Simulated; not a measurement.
# C2H6BCl: the cost of one run

Computed with an electronic-structure code, Gaussian basis. Level: PBE0-D4, def2-SVP first, then def2-TZVP.

114 further runs of the same task are left out: 114 set aside as unsound or not needed.

### 1 The system as given

The guess: 10 atoms, charge 0, spin multiplicity 1.

Atoms are counted from 1 here; the program's logs count them from 0.

Bond lengths: B1–C3 1.418 Å, B1–H4 1.392 Å, B1–C5 1.573 Å, Cl2–H4 1.479 Å, C3–H6 1.078 Å, C3–H7 1.080 Å, C5–H8 1.089 Å, C5–H9 1.089 Å, C5–H10 1.089 Å. Angles: C3–B1–H4 92.5°, C3–B1–C5 142.1°, H4–B1–C5 118.8°, B1–C3–H6 125.8°, B1–C3–H7 122.4°, H6–C3–H7 111.7°, B1–H4–Cl2 101.5°, B1–C5–H8 112.1°, B1–C5–H9 113.1°, B1–C5–H10 110.3°, H8–C5–H9 106.9°, H8–C5–H10 106.7°, H9–C5–H10 107.3°.

Geometry (Å):

```
B    -0.1039    0.0707   -0.1546
Cl   -0.2680   -1.1804   -1.9859
C    -0.4716    1.4086   -0.4483
H     0.5291   -0.0902   -1.3833
C     0.3059   -0.8699    1.0378
H    -0.8126    1.7740   -1.4036
H    -0.3964    2.2028    0.2802
H    -0.4424   -1.6371    1.2314
H     1.2510   -1.3845    0.8704
H     0.4089   -0.2939    1.9558
```

Distances that are to change: Cl2–H4 1.48 Å, B1–Cl2 2.22 Å, C3–H4 2.03 Å.

### 2 Constrained relaxation of the guess

hold/in.yaml

```yaml
crystal:
  periodic: [false, false, false]
  atoms:
    - {symbol: B, position_ang: [-0.103900, 0.070700, -0.154600]}
    - {symbol: Cl, position_ang: [-0.268000, -1.180400, -1.985900]}
    - {symbol: C, position_ang: [-0.471600, 1.408600, -0.448300]}
    - {symbol: H, position_ang: [0.529100, -0.090200, -1.383300]}
    - {symbol: C, position_ang: [0.305900, -0.869900, 1.037800]}
    - {symbol: H, position_ang: [-0.812600, 1.774000, -1.403600]}
    - {symbol: H, position_ang: [-0.396400, 2.202800, 0.280200]}
    - {symbol: H, position_ang: [-0.442400, -1.637100, 1.231400]}
    - {symbol: H, position_ang: [1.251000, -1.384500, 0.870400]}
    - {symbol: H, position_ang: [0.408900, -0.293900, 1.955800]}
basis:
  gaussian: {orbitals: def2-SVP}
hamiltonian: {xc: pbe0, dispersion: d4}
relax: {f_tol: 0.04, max_steps: 150, escape_saddle: false, constraints: [{distance: [1, 3]}, {distance: [0, 1]}, {distance: [2, 3]}]}
```

Run with:

```console
> dft run in.yaml --threads 4 --pin off --events-out ev --progress --plain --max-ram 9574MiB
```

**Question.** How long does this run take on 4 threads of Arm Neoverse V1, shared host?

About 12 s.
